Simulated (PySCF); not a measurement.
# RaSi⁺ (quartet): changing the method

What do other methods print for RaSi⁺ (quartet)?

Method: each script names its method and basis; program: PySCF 2.14.0.

5 further runs of the same task are left out: 1 for a known fault of the program, 4 that didn't finish.

### 1 The system as given

RaSi⁺ (quartet): 2 atoms, charge 1, spin multiplicity 4.

Bond lengths: Ra1–Si2 2.776 Å.

### 2 Base script

Contents of input.py:

```python
from pyscf import gto, scf, mp

mol = gto.M(
    atom='Ra 0 0 0; Si 0 0 2.776',
    basis='jorge-dzp-dkh',
    charge=1,
    spin=3,
    verbose=4,
)
mf = scf.UHF(mol)
mf = mf.sfx2c1e()
mf.kernel()
mp.MP2(mf, frozen=39).kernel()
mf.dip_moment()
print('orbital energies (hartree):', [e[max(0, n-3):n+3].round(4) for e, n in zip(mf.mo_energy, mol.nelec)])
```

Command:

```bash
> OMP_NUM_THREADS=1 python input.py
```

The log of the run:

```text
PySCF version 2.14.0

[INPUT] verbose = 4
[INPUT] num. atoms = 2
[INPUT] num. electrons = 101
[INPUT] charge = 1
[INPUT] spin (= nelec alpha-beta = 2S) = 3
[INPUT] symmetry False subgroup None
[INPUT] Mole.unit = angstrom
[INPUT] Symbol           X                Y                Z      unit          X                Y                Z       unit  Magmom
[INPUT]  1 Ra     0.000000000000   0.000000000000   0.000000000000 AA    0.000000000000   0.000000000000   0.000000000000 Bohr   0.0
[INPUT]  2 Si     0.000000000000   0.000000000000   2.776000000000 AA    0.000000000000   0.000000000000   5.245879721793 Bohr   0.0

nuclear repulsion = 234.850981215216
number of shells = 32
number of NR pGTOs = 187
number of NR cGTOs = 78
basis = jorge-dzp-dkh
ecp = {}

******** <class 'pyscf.x2c.sfx2c1e.sfX2C1eUHF'> ********
method = sfX2C1eUHF
initial guess = minao
damping factor = 0
level_shift factor = 0
DIIS = <class 'pyscf.scf.diis.CDIIS'>
diis_start_cycle = 1
diis_space = 8
diis_damp = 0
SCF conv_tol = 1e-09
SCF conv_tol_grad = None
SCF max_cycles = 50
direct_scf = True
direct_scf_tol = 1e-13
number electrons alpha = 52  beta = 49

******** <class 'pyscf.x2c.sfx2c1e.SpinFreeX2CHelper'> ********
approx = 1e
xuncontract = 1
Set gradient conv threshold to 3.16228e-05
init E= -25245.2625612682
[... the frontier-level lines of each cycle are left out ...]

cycle= 1 E= -25251.0837896602  delta_E= -5.82  |g|= 0.212  |ddm|= 2.77
cycle= 2 E= -25251.1228155628  delta_E= -0.039  |g|= 0.0696  |ddm|=  1.1
cycle= 3 E= -25251.1338076441  delta_E= -0.011  |g|= 0.0375  |ddm|= 0.353
cycle= 4 E= -25251.1420211449  delta_E= -0.00821  |g|= 0.0287  |ddm|= 0.412
cycle= 5 E= -25251.1485762156  delta_E= -0.00656  |g|= 0.0112  |ddm|= 0.525
cycle= 6 E= -25251.1491909401  delta_E= -0.000615  |g|= 0.00599  |ddm|= 0.146
cycle= 7 E= -25251.1493325869  delta_E= -0.000142  |g|= 0.00196  |ddm|= 0.0953
cycle= 8 E= -25251.1493395986  delta_E= -7.01e-06  |g|= 0.000739  |ddm|= 0.0156
cycle= 9 E= -25251.1493419409  delta_E= -2.34e-06  |g|= 0.000342  |ddm|= 0.00764
cycle= 10 E= -25251.1493425745  delta_E= -6.34e-07  |g|= 0.00016  |ddm|= 0.00268
cycle= 11 E= -25251.1493427117  delta_E= -1.37e-07  |g|= 6.43e-05  |ddm|= 0.00132
cycle= 12 E= -25251.1493427263  delta_E= -1.46e-08  |g|= 1.39e-05  |ddm|= 0.000589
cycle= 13 E= -25251.1493427272  delta_E= -9.39e-10  |g|= 4.38e-06  |ddm|= 0.000127
Extra cycle  E= -25251.1493427273  delta_E= -2.91e-11  |g|= 2.53e-06  |ddm|= 1.72e-05
converged SCF energy = -25251.1493427273  <S^2> = 3.7513856  2S+1 = 4.0006927

******** <class 'pyscf.mp.ump2.UMP2'> ********
nocc = (np.int64(13), np.int64(10)), nmo = (39, 39)
frozen orbitals 39
E(UMP2) = -25251.2577883645  E_corr = -0.108445637296144
E(SCS-UMP2) = -25251.2502626807  E_corr = -0.100919953409479
E_corr(same-spin) = -0.0337093977068007
E_corr(oppo-spin) = -0.0747362395893437
Dipole moment(X, Y, Z, Debye):  0.00000,  0.00000, -6.23460
orbital energies (hartree): [array([-0.4084, -0.4084, -0.4059, -0.149 , -0.0235, -0.0235]), array([-1.0109, -1.0097, -0.5366, -0.1482, -0.0693, -0.0693])]
```

Wall time 2.5 s (1 thread of Intel Xeon Platinum 8488C, shared host); peak memory 0.17 GiB.

Base result: E(SCF) = -25251.149343 Eh, 13 cycles, E(MP2) − E(SCF) = -0.10845 Eh, ⟨S²⟩ = 3.751.

The bond length is a typed value, not an optimised one. The dipole of an ion depends on the origin. The quartet is typed in the script; nothing here shows that it is the ground state.

### 3 Gradient

Variant 1 changes step after the SCF: mp2 → gradient.

Changes to input.py since step 2:

```diff
@@ -1,2 +1,2 @@
-from pyscf import gto, scf, mp
+from pyscf import gto, scf
 
@@ -12,3 +12,3 @@
 mf.kernel()
-mp.MP2(mf, frozen=39).kernel()
+mf.nuc_grad_method().kernel()
 mf.dip_moment()
```

Command:

```bash
> OMP_NUM_THREADS=1 python input.py
```

The log of the run:

```text
PySCF version 2.14.0

[INPUT] verbose = 4
[INPUT] num. atoms = 2
[INPUT] num. electrons = 101
[INPUT] charge = 1
[INPUT] spin (= nelec alpha-beta = 2S) = 3
[INPUT] symmetry False subgroup None
[INPUT] Mole.unit = angstrom
[INPUT] Symbol           X                Y                Z      unit          X                Y                Z       unit  Magmom
[INPUT]  1 Ra     0.000000000000   0.000000000000   0.000000000000 AA    0.000000000000   0.000000000000   0.000000000000 Bohr   0.0
[INPUT]  2 Si     0.000000000000   0.000000000000   2.776000000000 AA    0.000000000000   0.000000000000   5.245879721793 Bohr   0.0

nuclear repulsion = 234.850981215216
number of shells = 32
number of NR pGTOs = 187
number of NR cGTOs = 78
basis = jorge-dzp-dkh
ecp = {}

******** <class 'pyscf.x2c.sfx2c1e.sfX2C1eUHF'> ********
method = sfX2C1eUHF
initial guess = minao
damping factor = 0
level_shift factor = 0
DIIS = <class 'pyscf.scf.diis.CDIIS'>
diis_start_cycle = 1
diis_space = 8
diis_damp = 0
SCF conv_tol = 1e-09
SCF conv_tol_grad = None
SCF max_cycles = 50
direct_scf = True
direct_scf_tol = 1e-13
number electrons alpha = 52  beta = 49

******** <class 'pyscf.x2c.sfx2c1e.SpinFreeX2CHelper'> ********
approx = 1e
xuncontract = 1
Set gradient conv threshold to 3.16228e-05
init E= -25245.2625612682
[... the frontier-level lines of each cycle are left out ...]

cycle= 1 E= -25251.0837896602  delta_E= -5.82  |g|= 0.212  |ddm|= 2.77
cycle= 2 E= -25251.1228155628  delta_E= -0.039  |g|= 0.0696  |ddm|=  1.1
cycle= 3 E= -25251.1338076441  delta_E= -0.011  |g|= 0.0375  |ddm|= 0.353
cycle= 4 E= -25251.1420211449  delta_E= -0.00821  |g|= 0.0287  |ddm|= 0.412
cycle= 5 E= -25251.1485762156  delta_E= -0.00656  |g|= 0.0112  |ddm|= 0.525
cycle= 6 E= -25251.1491909401  delta_E= -0.000615  |g|= 0.00599  |ddm|= 0.146
cycle= 7 E= -25251.1493325869  delta_E= -0.000142  |g|= 0.00196  |ddm|= 0.0953
cycle= 8 E= -25251.1493395986  delta_E= -7.01e-06  |g|= 0.000739  |ddm|= 0.0156
cycle= 9 E= -25251.1493419409  delta_E= -2.34e-06  |g|= 0.000342  |ddm|= 0.00764
cycle= 10 E= -25251.1493425745  delta_E= -6.34e-07  |g|= 0.00016  |ddm|= 0.00268
cycle= 11 E= -25251.1493427117  delta_E= -1.37e-07  |g|= 6.43e-05  |ddm|= 0.00132
cycle= 12 E= -25251.1493427263  delta_E= -1.46e-08  |g|= 1.39e-05  |ddm|= 0.000589
cycle= 13 E= -25251.1493427272  delta_E= -9.39e-10  |g|= 4.38e-06  |ddm|= 0.000127
Extra cycle  E= -25251.1493427273  delta_E= -2.91e-11  |g|= 2.53e-06  |ddm|= 1.72e-05
converged SCF energy = -25251.1493427273  <S^2> = 3.7513856  2S+1 = 4.0006927

******** <class 'pyscf.grad.uhf.Gradients'> for <class 'pyscf.x2c.sfx2c1e.sfX2C1eUHF'> ********
unit = Eh/Bohr
--------------- sfX2C1eUHF gradients ---------------
         x                y                z
0 Ra    -0.0000000000     0.0000000000     0.0477530863
1 Si     0.0000000000    -0.0000000000    -0.0477530863
----------------------------------------------
Dipole moment(X, Y, Z, Debye):  0.00000,  0.00000, -6.23460
orbital energies (hartree): [array([-0.4084, -0.4084, -0.4059, -0.149 , -0.0235, -0.0235]), array([-1.0109, -1.0097, -0.5366, -0.1482, -0.0693, -0.0693])]
```

Run time: 10 s. Hardware: 1 thread of Intel Xeon Platinum 8488C, shared host; peak memory 0.18 GiB.

Outcome: E(SCF) = -25251.149343 Eh (no change), 13 cycles, ⟨S²⟩ = 3.751, gradient on the second atom -0.0478 Eh/bohr.

(Part 1 of 4 ends here.)
